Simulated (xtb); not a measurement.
# CH5GaOSi (SMILES O=[C]([SiH3])[GaH2]): GFN0-xTB

Aim: the energy change on altering one bond length of CH5GaOSi at GFN0-xTB, from 2 runs. 

The calculation is run with xtb 6.7.1.

15 further runs of the same task are left out: 15 set aside as unsound or not needed.

### Step 1. The system as given

The species is CH5GaOSi (9 atoms), meant as a singlet with charge 0. As SMILES, `O=[C]([SiH3])[GaH2]`. Geometry: a GFN2-xTB relaxation, a rough one for these elements and not checked as a minimum.

Bond lengths: O1–C2 1.218 Å, C2–Si3 1.928 Å, C2–Ga4 2.089 Å, Si3–H5 1.464 Å, Si3–H6 1.465 Å, Si3–H7 1.458 Å, Ga4–H8 1.591 Å, Ga4–H9 1.636 Å. Some angles: O1–C2–Si3 120.4°, O1–C2–Ga4 100.6°, Si3–C2–Ga4 139.0°, C2–Si3–H5 104.9°, C2–Si3–H6 105.0°, C2–Si3–H7 108.6°, C2–Ga4–H8 103.8°, C2–Ga4–H9 134.2°, H5–Si3–H6 111.6°, H5–Si3–H7 112.9°.

### Step 2. Energy and gradient at GFN0-xTB

Contents of mol.xyz:

```xyz
9

O      1.113760    -1.278910    -0.219020
C      0.322390    -0.365810    -0.067520
Si     0.707850     1.385560    -0.774250
Ga    -1.183240    -1.337710     1.006670
H     -0.318980     1.613920    -1.793100
H      0.552690     2.296660     0.362390
H      2.059360     1.378020    -1.320970
H     -0.649010    -2.830340     1.143830
H     -2.604810    -0.861390     1.661960
```

Run with:

```console
xtb mol.xyz --grad --gfn0 --parallel 1 > xtb.out 2> xtb.err
```

What it wrote:

```text
* xtb version 6.7.1
[...]
[WARNING] Please study the warnings concerning your input carefully
-1- prog_main_parseArguments: The use of '--gfn0' is discouraged, please use '--gfn 0' next time
########################################################################
[...]
          :  # basis functions                  38          :
[...]
          :  # electrons                        22          :
[...]
 Zeroth order Hamiltonian       ...        0 min,  0.000 sec ( 11.257%)
[...]
         ::                     SUMMARY                     ::
         :::::::::::::::::::::::::::::::::::::::::::::::::::::
         :: total energy             -11.212677677220 Eh    ::
         :: gradient norm              0.031051697195 Eh/a0 ::
         :: HOMO-LUMO gap              1.184675761076 eV    ::
         ::.................................................::
         :: H0 energy                -11.181342312274 Eh    ::
         :: repulsion energy           0.078508327866 Eh    ::
         :: electrostat energy        -0.095220112889 Eh    ::
         :: -> Gsolv                   0.000000000000 Eh    ::
         ::    -> Gsasa                0.000000000000 Eh    ::
         ::    -> Gshift               0.000000000000 Eh    ::
         :: dispersion energy         -0.002080870566 Eh    ::
         :: short-range corr.         -0.012542709357 Eh    ::
         :: add. restraining           0.000000000000 Eh    ::
         :: total charge              -0.000000000000 e     ::
         :::::::::::::::::::::::::::::::::::::::::::::::::::::
[...]
        11        2.0000           -0.3517511              -9.5716 (HOMO)
        12                         -0.3082151              -8.3870 (LUMO)
[...]
     #   Z          covCN         q      C6AA      α(0)
     1   8 O        0.943    -0.491    23.477     6.503
     2   6 C        2.564    -0.057    31.113     9.089
     3  14 Si       3.631     0.483   138.391    21.780
     4  31 Ga       2.685     0.487   240.960    33.993
     5   1 H        0.918    -0.113     6.040     3.844
     6   1 H        0.918    -0.117     6.205     3.896
     7   1 H        0.920    -0.078     4.851     3.445
     8   1 H        0.893    -0.028     3.607     2.972
     9   1 H        0.871    -0.086     5.117     3.542
[...]
          | TOTAL ENERGY              -11.212677677220 Eh   |
          | GRADIENT NORM               0.031051697195 Eh/α |
          | HOMO-LUMO GAP               1.184675761076 eV   |
           -------------------------------------------------
[...]
```

Standard error:

```text
normal termination of xtb
```

It took 0.029 s on 1 thread of Intel Xeon 6975P-C (Granite Rapids), shared host.

### Step 3. The distorted shape

Contents of .CHRG:

```
0
```

Contents of .UHF:

```
0
```

Contents of mol.xyz:

```xyz
9
start
O      1.62720300    -1.39309600     0.29043300
C      0.83583300    -0.47999600     0.44193300
Si     1.22129300     1.27137400    -0.26479700
Ga    -0.66979700    -1.45189600     1.51612300
H     -0.31898000     1.61392000    -1.79310000
H      1.06613300     2.18247400     0.87184300
H      2.57280300     1.26383400    -0.81151700
H     -0.13556700    -2.94452600     1.65328300
H     -2.09136700    -0.97557600     2.17141300
```

Run with:

```console
xtb --grad --gfn 0 -P 1 -- mol.xyz > mol.out 2> xtb.err
```

What it wrote:

```text
* xtb version 6.7.1
[...]
          :  # basis functions                  38          :
[...]
          :  # electrons                        22          :
[...]
 Zeroth order Hamiltonian       ...        0 min,  0.000 sec ( 11.923%)
[...]
         ::                     SUMMARY                     ::
         :::::::::::::::::::::::::::::::::::::::::::::::::::::
         :: total energy             -11.166094970614 Eh    ::
         :: gradient norm              0.046063085930 Eh/a0 ::
         :: HOMO-LUMO gap              0.928899774405 eV    ::
         ::.................................................::
         :: H0 energy                -11.122490205171 Eh    ::
         :: repulsion energy           0.068216784857 Eh    ::
         :: electrostat energy        -0.096882400173 Eh    ::
         :: -> Gsolv                   0.000000000000 Eh    ::
         ::    -> Gsasa                0.000000000000 Eh    ::
         ::    -> Gshift               0.000000000000 Eh    ::
         :: dispersion energy         -0.002396440770 Eh    ::
         :: short-range corr.         -0.012542709357 Eh    ::
         :: add. restraining           0.000000000000 Eh    ::
         :: total charge              -0.000000000000 e     ::
         :::::::::::::::::::::::::::::::::::::::::::::::::::::
[...]
        11        2.0000           -0.3524382              -9.5903 (HOMO)
        12                         -0.3183017              -8.6614 (LUMO)
[...]
     #   Z          covCN         q      C6AA      α(0)
     1   8 O        0.943    -0.489    23.438     6.497
     2   6 C        2.564    -0.066    31.344     9.123
     3  14 Si       2.725     0.470   200.592    30.363
     4  31 Ga       2.685     0.487   240.980    33.995
     5   1 H        0.012    -0.084    12.511     6.467
     6   1 H        0.918    -0.121     6.376     3.949
     7   1 H        0.920    -0.082     4.982     3.491
     8   1 H        0.893    -0.028     3.604     2.971
     9   1 H        0.871    -0.086     5.124     3.545
[...]
          | TOTAL ENERGY              -11.166094970614 Eh   |
          | GRADIENT NORM               0.046063085930 Eh/α |
          | HOMO-LUMO GAP               0.928899774405 eV   |
           -------------------------------------------------
[...]
```

Standard error:

```text
normal termination of xtb
```

It took 0.029 s on 1 thread of Intel Xeon 6975P-C (Granite Rapids), shared host.

### Step 4. Outcome

Level: GFN0-xTB.

| quantity | value |
| --- | --- |
| first shape: total energy | -11.21268 Eh |
| first shape: dipole moment | 1.22 D |
| first shape: HOMO energy | -9.57 eV |
| first shape: LUMO energy | -8.39 eV |
| first shape: HOMO–LUMO gap | 1.18 eV |
| first shape: dispersion energy | -5.46 kJ/mol |
| first shape: largest force on an atom | 1.092 eV/Å |
| first shape: mean polarisability (D4 model) | 89.1 bohr³ |
| distorted shape: total energy | -11.16609 Eh |
| distorted shape: dipole moment | 3.82 D |
| distorted shape: HOMO energy | -9.59 eV |
| distorted shape: LUMO energy | -8.66 eV |
| distorted shape: HOMO–LUMO gap | 0.93 eV |
| distorted shape: dispersion energy | -6.29 kJ/mol |
| distorted shape: largest force on an atom | 1.584 eV/Å |
| distorted shape: mean polarisability (D4 model) | 100.4 bohr³ |
| energy change with the Si3–H5 bond stretched from 1.464 to 2.197 Å | 1.268 eV |

With the Si3–H5 bond stretched from 1.464 to 2.197 Å the energy rises by 1.27 eV (122 kJ/mol). The first shape isn't relaxed at this level, so the change isn't measured from a minimum. The largest force (first shape) is 1.09 eV/Å: the shape isn't a stationary point for this species at this level.
